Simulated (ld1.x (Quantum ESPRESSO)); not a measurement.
# A PAW potential for gold, from input to tests

Aim: build the potential from the settings below, then test how well it stands in for the atom: other configurations, scattering, ghost states and the plane-wave cutoff that it needs.

The numbers are computed with ld1.x (Quantum ESPRESSO) 7.5 (PBEsol, scalar-relativistic, spin-unpolarised reference atom).

**1. Settings**

Typed settings, in words:

```
element                 : gold (Au, Z = 79)
type                    : PAW
frozen core             : [Kr] 4d10 4f14
valence charge          : 19
reference configuration : 5s2 5p6 5d10 6s1 6p0
partial waves           : 5s (bound): rcut 1.20, rcutus 1.40 bohr; 6s (bound): rcut 1.20, rcutus 1.40 bohr; 5p (bound): rcut 1.90, rcutus 2.15 bohr; 6p (bound, empty): rcut 1.90, rcutus 2.15 bohr; 5d (bound): rcut 1.45, rcutus 1.60 bohr; 5d channel at -0.2 Ry: rcut 1.45, rcutus 1.60 bohr
local potential         : all-electron potential smoothed inside 1.95 bohr (lloc = -1)
core correction         : Bessel-smoothed model core, default radius (core density twice the valence density)
augmentation charge     : BESSEL, radius 1.00 bohr
```

The nodes and maxima of the atom's own shells, from an earlier all-electron run, set the scale for the radii.

All-electron outer shells of the reference configuration (PBEsol, scalar-relativistic, ld1.x):

```tsv
shell	level (eV)	outermost node (bohr)	outermost maximum (bohr)
4d	-325.75	0.20	0.41
5s	-108.44	0.48	0.84
4f	-81.19	–	0.37
5p	-59.80	0.52	0.96
5d	-6.90	0.56	1.21
6s	-5.80	1.11	2.32
6p	-0.70	1.32	3.55
```

**2. Generation**

Au.in

```
 &input
   title='Au', zed=79., rel=1, dft='PBESOL', iswitch=3,
   config='[Xe] 4f14 5d10 6s1 6p0',
   nld=3, rlderiv=2.35, eminld=-10.0, emaxld=5.0, deld=0.04
 /
 &inputp
   pseudotype=3, lpaw=.true., tm=.true., lloc=-1, rcloc=1.95,
   nlcc=.true., new_core_ps=.true.,
   which_augfun='BESSEL', rmatch_augfun=1.00,
   file_pseudopw='Au.UPF', file_wfcaegen='ae.wfc', file_wfcncgen='nc.wfc', file_beta='beta', file_chi='chi', file_wfcusgen='us.wfc'
 /
6
5S  1  0   2.00   0.00  1.20  1.40  0.0
6S  2  0   1.00   0.00  1.20  1.40  0.0
5P  2  1   6.00   0.00  1.90  2.15  0.0
6P  3  1   0.00   0.00  1.90  2.15  0.0
5D  3  2  10.00   0.00  1.45  1.60  0.0
5D  3  2   0.00  -0.20  1.45  1.60  0.0
 &test
   configts(1)='5s2 5p6 5d10 6s1 6p0'
 /
```

On the command line:

```sh
$ ld1.x < Au.in > Au.out
```

What the program wrote to Au.out (without the banner and most projector matrices):

```text
     Program LD1 v.7.5
     --------------------------- All-electron run ----------------------------

     Au
     scalar relativistic calculation

     atomic number is 79.00
     dft =PBESOL   lsd =0 sic =0 latt =0  beta=0.20 tr2=1.0E-14
     Exchange-correlation= PBESOL
                           (   1   4  10   8   0   0   0)
     mesh =1279 r(mesh) = 100.03820 a.u. xmin = -7.00 dx = 0.01250
     1 Ry =  13.60569312 eV, c = 137.03599908

     n l     nl                  e(Ry)          e(Ha)          e(eV)
     1 0     1S 1( 2.00)     -5935.7576     -2967.8788    -80760.0967
     2 0     2S 1( 2.00)     -1047.3077      -523.6538    -14249.3469
     2 1     2P 1( 6.00)      -905.3791      -452.6896    -12318.3104
     3 0     3S 1( 2.00)      -247.1762      -123.5881     -3363.0041
     3 1     3P 1( 6.00)      -206.0203      -103.0101     -2803.0489
     4 0     4S 1( 2.00)       -53.6236       -26.8118      -729.5858
     4 1     4P 1( 6.00)       -40.1299       -20.0650      -545.9954
     3 2     3D 1(10.00)      -162.0761       -81.0381     -2205.1580
     5 0     5S 1( 2.00)        -7.9699        -3.9850      -108.4366
     5 1     5P 1( 6.00)        -4.3955        -2.1978       -59.8042
     4 2     4D 1(10.00)       -23.9421       -11.9710      -325.7487
     4 3     4F 1(14.00)        -5.9675        -2.9838       -81.1921
     5 2     5D 1(10.00)        -0.5072        -0.2536        -6.9013
     6 0     6S 1( 1.00)        -0.4263        -0.2131        -5.7999
     6 1     6P 1( 0.00)        -0.0516        -0.0258        -0.7020

     final scf error:  5.2E-15 reached in  36 iterations

     Etot =  -38013.230814 Ry,  -19006.615407 Ha, -517196.353070 eV

     Ekin =   42540.318734 Ry,   21270.159367 Ha,  578790.522046 eV
     Encl =  -94610.850843 Ry,  -47305.425422 Ha,-1287246.202682 eV
     Eh   =   14771.373626 Ry,    7385.686813 Ha,  200974.776560 eV
     Exc  =    -714.072330 Ry,    -357.036165 Ha,   -9715.448995 eV

     normalization and overlap integrals

     s(1S/1S) =  1.000000  <r> =   0.0169  <r2> =    0.0004  r(max) =   0.0104
     s(2S/2S) =  1.000000  <r> =   0.0711  <r2> =    0.0060  r(max) =   0.0604
     s(2P/2P) =  1.000000  <r> =   0.0643  <r2> =    0.0050  r(max) =   0.0501
     s(3S/3S) =  1.000000  <r> =   0.1839  <r2> =    0.0387  r(max) =   0.1704
     s(3P/3P) =  1.000000  <r> =   0.1852  <r2> =    0.0398  r(max) =   0.1683
     s(4S/4S) =  1.000000  <r> =   0.4071  <r2> =    0.1870  r(max) =   0.3841
     s(4P/4P) =  1.000000  <r> =   0.4337  <r2> =    0.2138  r(max) =   0.4038
     s(3D/3D) =  1.000000  <r> =   0.1677  <r2> =    0.0329  r(max) =   0.1378
     s(5S/5S) =  1.000000  <r> =   0.9266  <r2> =    0.9637  r(max) =   0.8441
     s(5P/5P) =  1.000000  <r> =   1.0729  <r2> =    1.3036  r(max) =   0.9565
     s(4D/4D) =  1.000000  <r> =   0.4585  <r2> =    0.2429  r(max) =   0.4088
     s(4F/4F) =  1.000000  <r> =   0.4987  <r2> =    0.3016  r(max) =   0.3746
     s(5D/5D) =  1.000000  <r> =   1.6192  <r2> =    3.1812  r(max) =   1.2129
     s(6S/6S) =  1.000000  <r> =   2.8452  <r2> =    9.3488  r(max) =   2.3234
     s(6P/6P) =  1.000000  <r> =   5.0741  <r2> =   31.6865  r(max) =   3.5539

     ------------------------ End of All-electron run ------------------------

     --------------------- Generating PAW atomic setup --------------------

      Generating local potential from pseudized AE potential:
      Matching radius rcloc =   1.9500

      Local pseudo, rcloc= 1.926 Estimated cut-off energy=     6.87 Ry

      Computing core charge for nlcc:

       r > 0.74 : true rho core
      Core charge pseudized with two Bessel functions
      Integrated core pseudo-charge :  32.02
      Wfc-us  5S rcutus= 1.392  Estimated cut-off energy=    28.21 Ry
      Wfc-us  6S rcutus= 1.392  Estimated cut-off energy=    55.45 Ry
      Wfc-us  5P rcutus= 2.129  Estimated cut-off energy=    19.73 Ry
      Wfc-us  6P rcutus= 2.129  Estimated cut-off energy=    14.89 Ry
      Wfc-us  5D rcutus= 1.617  Estimated cut-off energy=    43.84 Ry
      Wfc-us  5D rcutus= 1.617  Estimated cut-off energy=    44.75 Ry

     Required augmentation: BESSEL   radius:    1.000000
     Suggested rho cutoff for augmentation:  98.19 Ry

     Estimated PAW energy = -951.937960 Ryd

     The PAW screened D coefficients
     4.02961     1.74250     0.00000     0.00000     0.00000     0.00000
     1.74250     0.51359     0.00000     0.00000     0.00000     0.00000
     0.00000     0.00000    -3.29766    -0.34178     0.00000     0.00000
     0.00000     0.00000    -0.34178     0.04705     0.00000     0.00000
     0.00000     0.00000     0.00000     0.00000    -1.00695    -0.66754
     0.00000     0.00000     0.00000     0.00000    -0.66754    -0.44226

     The PAW descreened D coefficients (US)
    -4.99135    -1.72423     0.00000     0.00000     0.00000     0.00000
    -1.72423    -0.83579     0.00000     0.00000     0.00000     0.00000
     0.00000     0.00000     5.54255     1.37679     0.00000     0.00000
     0.00000     0.00000     1.37679     0.18668     0.00000     0.00000
     0.00000     0.00000     0.00000     0.00000    -0.58643    -0.36961
     0.00000     0.00000     0.00000     0.00000    -0.36961    -0.23200

     ------------------- End of pseudopotential generation -------------------

     [... the all-electron block is printed once more ...]


     Computing logarithmic derivative in   2.33806
     Computing logarithmic derivative in   2.33806
     Computing the partial wave expansion
     R is outside the sphere for l=    0 j= 0.00
     R is outside the sphere for l=    0 j= 0.00
     R is outside the sphere for l=    1 j= 0.00
     R is outside the sphere for l=    1 j= 0.00
     R is outside the sphere for l=    2 j= 0.00
     R is outside the sphere for l=    2 j= 0.00

     ---------------------- Testing the pseudopotential ----------------------

     Au
     scalar relativistic calculation

     atomic number is 79.00   valence charge is 19.00
     dft = SLA  PW   PSX  PSC   lsd =0 sic =0 latt =0  beta=0.20 tr2=1.0E-14
     mesh =1279 r(mesh) = 100.03820 xmin = -7.00 dx = 0.01250

     n l     nl             e AE (Ry)        e PS (Ry)    De AE-PS (Ry)
     1 0     5S   1( 2.00)       -7.96994       -7.96998        0.00004
     2 1     5P   1( 6.00)       -4.39553       -4.39560        0.00007
     3 2     5D   1(10.00)       -0.50724       -0.50725        0.00001
     2 0     6S   1( 1.00)       -0.42628       -0.42629        0.00001
     3 1     6P   1( 0.00)       -0.05160       -0.05160        0.00000

     eps = 5.9E-15  iter = 11

     Etot =  -38013.230814 Ry,  -19006.615407 Ha, -517196.353070 eV
     Etotps =  -951.937960 Ry,    -475.968980 Ha,  -12951.775749 eV

     Ekin =     461.839606 Ry,     230.919803 Ha,    6283.647951 eV
     Encl =    -933.396533 Ry,    -466.698266 Ha,  -12699.506787 eV
     Ehrt =     233.691233 Ry,     116.845617 Ha,    3179.531204 eV
     Ecxc =    -714.072266 Ry,    -357.036133 Ha,   -9715.448118 eV
     (Ecc =    -145.171265 Ry,     -72.585632 Ha,   -1975.155676 eV)

     ---------------------- End of pseudopotential test ----------------------
```

It took 1.9 s on 1 thread of Neoverse-V2, shared host. This counts the later configuration tests of the new file too.

All-electron and pseudo partial waves u(r) = r·R(r), from the program's wave files:

```csv
r (bohr),5s AE,5s PS
0.108,0.3540,0.4208
0.215,-0.0874,0.8042
0.322,-0.6953,1.1252
0.430,-0.3131,1.3640
0.538,0.3776,1.5058
0.645,0.9081,1.5502
0.752,1.1828,1.5087
0.860,1.2471,1.3979
0.968,1.1765,1.2410
1.075,1.0389,1.0638
1.182,0.8785,0.8858
1.290,0.7194,0.7203
1.398,0.5764,0.5764
1.505,0.4555,0.4555
1.612,0.3557,0.3557
1.720,0.2746,0.2746
1.828,0.2105,0.2105
1.935,0.1609,0.1609
2.042,0.1224,0.1224
2.150,0.0925,0.0925
2.258,0.0697,0.0697
2.365,0.0526,0.0526
2.472,0.0395,0.0395
2.580,0.0296,0.0296
2.688,0.0221,0.0221
2.795,0.0166,0.0166
```

**3. Transferability test**

Au.test.in

```
 &input
   title='Au', zed=79., rel=1, dft='PBESOL', iswitch=2,
   config='[Xe] 4f14 5d10 6s1 6p0'
 /
 &test
   file_pseudo='Au.UPF', nconf=8,
   configts(1)='5s2 5p6 5d10 6s1 6p0',
   configts(2)='5s2 5p6 5d10 6s0 6p0',
   configts(3)='5s2 5p6 5d9 6s0 6p0',
   configts(4)='5s2 5p6 5d8 6s0 6p0',
   configts(5)='5s2 5p6 5d10 6s0 6p1',
   configts(6)='5s2 5p6 5d7 6s0 6p0',
   configts(7)='5s2 5p6 5d9 6s1 6p0',
   configts(8)='5s2 5p5 5d10 6s1 6p0'
 /
```

On the command line:

```sh
$ ld1.x < Au.test.in > Au.test.out
```

Au.test.out, the pseudopotential blocks, each with the warnings that came before it:

```text
     ---------------------- Testing the pseudopotential ----------------------

     Au
     scalar relativistic calculation

     atomic number is 79.00   valence charge is 19.00
     dft =SLA  PW   PSX  PSC   lsd =0 sic =0 latt =0  beta=0.20 tr2=1.0E-14
     mesh =1279 r(mesh) = 100.03820 xmin = -7.00 dx = 0.01250

     n l     nl             e AE (Ry)        e PS (Ry)    De AE-PS (Ry)
     1 0     5S   1( 2.00)       -7.96994       -7.96998        0.00004
     2 1     5P   1( 6.00)       -4.39553       -4.39560        0.00007
     3 2     5D   1(10.00)       -0.50724       -0.50725        0.00001
     2 0     6S   1( 1.00)       -0.42628       -0.42629        0.00001
     3 1     6P   1( 0.00)       -0.05160       -0.05160        0.00000

     eps = 5.5E-15  iter = 11

     Etot =  -38013.230814 Ry,  -19006.615407 Ha, -517196.353070 eV
     Etotps =  -951.937960 Ry,    -475.968980 Ha,  -12951.775749 eV

     Ekin =     461.839607 Ry,     230.919804 Ha,    6283.647969 eV
     Encl =    -933.396534 Ry,    -466.698267 Ha,  -12699.506805 eV
     Ehrt =     233.691233 Ry,     116.845617 Ha,    3179.531205 eV
     Ecxc =    -714.072266 Ry,    -357.036133 Ha,   -9715.448118 eV
     (Ecc =    -145.171265 Ry,     -72.585632 Ha,   -1975.155676 eV)

     ---------------------- End of pseudopotential test ----------------------

     ---------------------- Testing the pseudopotential ----------------------

     Au
     [...]
     n l     nl             e AE (Ry)        e PS (Ry)    De AE-PS (Ry)
     1 0     5S   1( 2.00)       -8.59552       -8.59264       -0.00288
     2 1     5P   1( 6.00)       -5.02497       -5.04346        0.01850  !
     3 2     5D   1(10.00)       -1.12868       -1.12719       -0.00149
     2 0     6S   1( 0.00)       -0.97196       -0.97386        0.00190
     3 1     6P   1( 0.00)       -0.48608       -0.48726        0.00118

     eps = 7.2E-15  iter = 17

     Etot =  -38012.537066 Ry,  -19006.268533 Ha, -517186.914144 eV
     Etotps =  -951.243157 Ry,    -475.621579 Ha,  -12942.322485 eV
     dEtot_ae =       0.693748 Ry
     dEtot_ps =       0.694802 Ry,   Delta E=      -0.001054 Ry

     [...]
     ---------------------- End of pseudopotential test ----------------------

     Warning: n=3, l=1 expected 1 nodes, found 0
     ---------------------- Testing the pseudopotential ----------------------

     Au
     [...]
     n l     nl             e AE (Ry)        e PS (Ry)    De AE-PS (Ry)
     1 0     5S   1( 2.00)       -9.56027       -9.56112        0.00085
     2 1     5P   1( 6.00)       -5.97702       -5.97396       -0.00307
     3 2     5D   1( 9.00)       -2.01124       -2.01160        0.00036
     2 0     6S   1( 0.00)       -1.67248       -1.67325        0.00077
     3 1     6P   1( 0.00)       -1.06545       -1.06545        0.00000

     eps = 2.4E-15  iter = 32

     Etot =  -38010.976112 Ry,  -19005.488056 Ha, -517165.676280 eV
     Etotps =  -949.682782 Ry,    -474.841391 Ha,  -12921.092490 eV
     dEtot_ae =       2.254702 Ry
     dEtot_ps =       2.255178 Ry,   Delta E=      -0.000475 Ry

     [...]
     ---------------------- End of pseudopotential test ----------------------

     Warning: n=2, l=1 expected 0 nodes, found 1
     ---------------------- Testing the pseudopotential ----------------------

     Au
     [...]
     n l     nl             e AE (Ry)        e PS (Ry)    De AE-PS (Ry)
     1 0     5S   1( 2.00)      -10.63652      -10.64542        0.00890  !
     2 1     5P   1( 6.00)       -7.03417       -7.00510       -0.02907  !
     3 2     5D   1( 8.00)       -2.98828       -2.99383        0.00554  !
     2 0     6S   1( 0.00)       -2.44354       -2.44471        0.00117
     3 1     6P   1( 0.00)       -1.72646       -0.67732       -1.04914  !

     eps = 7.9E-15  iter = 24

     Etot =  -38008.483989 Ry,  -19004.241994 Ha, -517131.769223 eV
     Etotps =  -947.187439 Ry,    -473.593719 Ha,  -12887.141619 eV
     dEtot_ae =       4.746825 Ry
     dEtot_ps =       4.750521 Ry,   Delta E=      -0.003696 Ry

     [...]
     ---------------------- End of pseudopotential test ----------------------

     ---------------------- Testing the pseudopotential ----------------------

     Au
     [...]
     n l     nl             e AE (Ry)        e PS (Ry)    De AE-PS (Ry)
     1 0     5S   1( 2.00)       -8.13164       -8.12945       -0.00219
     2 1     5P   1( 6.00)       -4.55917       -4.56946        0.01029  !
     3 2     5D   1(10.00)       -0.66373       -0.66242       -0.00131
     2 0     6S   1( 0.00)       -0.54287       -0.54354        0.00067
     3 1     6P   1( 1.00)       -0.13269       -0.13284        0.00015

     eps = 6.7E-15  iter = 18

     Etot =  -38012.838304 Ry,  -19006.419152 Ha, -517191.012703 eV
     Etotps =  -951.545079 Ry,    -475.772539 Ha,  -12946.430332 eV
     dEtot_ae =       0.392510 Ry
     dEtot_ps =       0.392881 Ry,   Delta E=      -0.000371 Ry

     [...]
     ---------------------- End of pseudopotential test ----------------------
```

3 tests gave no usable energy difference (5s2 5p6 5d7 6s0 6p0; 5s2 5p6 5d9 6s1 6p0; 5s2 5p5 5d10 6s1 6p0); the test run stopped with "negative rho".

Energies count from the reference configuration 5s2 5p6 5d10 6s1 6p0; the error is all-electron less pseudo. A star marks tests that logged a warning.

| valence configuration | charge | ΔE all-electron (eV) | error AE − PS (meV) |
| --- | --- | --- | --- |
| 5s2 5p6 5d10 6s0 6p0 | +1 | 9.439 | -14 |
| 5s2 5p6 5d9 6s0 6p0 * | +2 | 30.677 | -6.5 |
| 5s2 5p6 5d8 6s0 6p0 * | +3 | 64.584 | -50 |
| 5s2 5p6 5d10 6s0 6p1 | 0 | 5.340 | -5.0 |

**4. Logarithmic derivatives**

Taken from the files of the generation run. The phase is arctan(r·u′/u) with u = r·R, unwrapped, with energies in Ry. A pole is an energy at which the radial function vanishes at the test radius. The pseudo phase is shifted by a multiple of π to meet the all-electron one at the reference energy. Levels narrower than the energy grid can be missing from the poles. Left out: s, where the overlap operator is not positive , so their phases aren't trusted. The last column is the largest difference on the grid between −1 and +1 Ry.

| channel | radius (bohr) | reference (Ry) | poles AE | poles PS | window around the reference with phases within 0.05 rad (Ry) | largest difference near zero (rad) |
| --- | --- | --- | --- | --- | --- | --- |
| p | 2.34 | -0.05 | -4.31, 4.89 | -4.31, 1.69 | below 0.7 | 0.084 |
| d | 2.34 | -0.51 | 0.09 | 0.09 | the whole range | 0.001 |

Phases (rad) along the scan:

```csv
E (Ry),p AE,p PS,d AE,d PS
-10.00,1.429,1.429,1.435,1.435
-9.52,1.425,1.425,1.432,1.432
-9.04,1.420,1.420,1.428,1.428
-8.56,1.415,1.415,1.424,1.424
-8.08,1.409,1.409,1.420,1.420
-7.60,1.403,1.403,1.415,1.415
-7.12,1.396,1.395,1.409,1.409
-6.64,1.387,1.387,1.404,1.404
-6.16,1.376,1.375,1.397,1.397
-5.68,1.360,1.359,1.389,1.389
-5.20,1.333,1.332,1.381,1.381
-4.72,1.232,1.230,1.370,1.370
-4.24,-1.635,-1.635,1.358,1.358
-3.76,-1.748,-1.748,1.343,1.343
-3.28,-1.783,-1.785,1.323,1.323
-2.80,-1.812,-1.813,1.297,1.297
-2.32,-1.841,-1.843,1.259,1.259
-1.84,-1.877,-1.879,1.194,1.194
-1.36,-1.924,-1.927,1.048,1.048
-0.88,-1.992,-1.994,0.406,0.405
-0.40,-2.098,-2.099,-1.237,-1.237
0.08,-2.288,-2.288,-1.569,-1.569
0.56,-2.677,-2.701,-1.687,-1.687
1.04,-3.386,-3.580,-1.764,-1.764
1.52,-3.997,-4.436,-1.837,-1.838
2.00,-4.298,-5.629,-1.925,-1.927
2.48,-4.452,-7.132,-2.058,-2.061
2.96,-4.543,-7.454,-2.299,-2.306
3.44,-4.604,-7.586,-2.815,-2.832
3.92,-4.648,-7.661,-3.610,-3.629
4.40,-4.683,-7.711,-4.111,-4.120
4.88,-4.712,-7.747,-4.342,-4.347
```

**5. Cutoff and ghost test in a Bessel basis**

This step uses the generator's waves and projectors in a separate script. Basis: spherical Bessel functions vanishing at 20 bohr, q² up to the cutoff; potential fixed at the reference.

No cutoffs are read. The overlap operator is not positive in s (lowest eigenvalue -1.508), so the test is not defined there. The ghost test is not conclusive.

**6. Results**

| quantity | value |
| --- | --- |
| cutoffs | not determined |
| bound ghosts | not determined |
| largest test error (AE − PS) | -50 meV, for 5s2 5p6 5d8 6s0 6p0 (one of 2 tests with a warning) (3 tests unsolved) |
| largest phase difference near zero energy, channels read | 0.084 rad |
| lowest eigenvalue of the overlap (Bessel basis) | -1.508 (s) |

What this shows: The overlap operator is not positive definite in s, so a plane-wave run would break down once the basis is large enough. The worst unpolarised test, 5s2 5p6 5d8 6s0 6p0, is off by 50 meV on 64.6 eV; by total energies transferability rates as fair where solved. That test lies far up in energy; among those under 40 eV, nearer to bonding, the largest error is 14 meV. The test run broke off, so later configurations gave nothing; the verdict rests on few tests. No cutoffs are read. Ghosts could not be judged. Near zero energy the largest phase difference among the channels read is 0.08 rad, in the p channel. All of this concerns the isolated atom, not yet a solid.
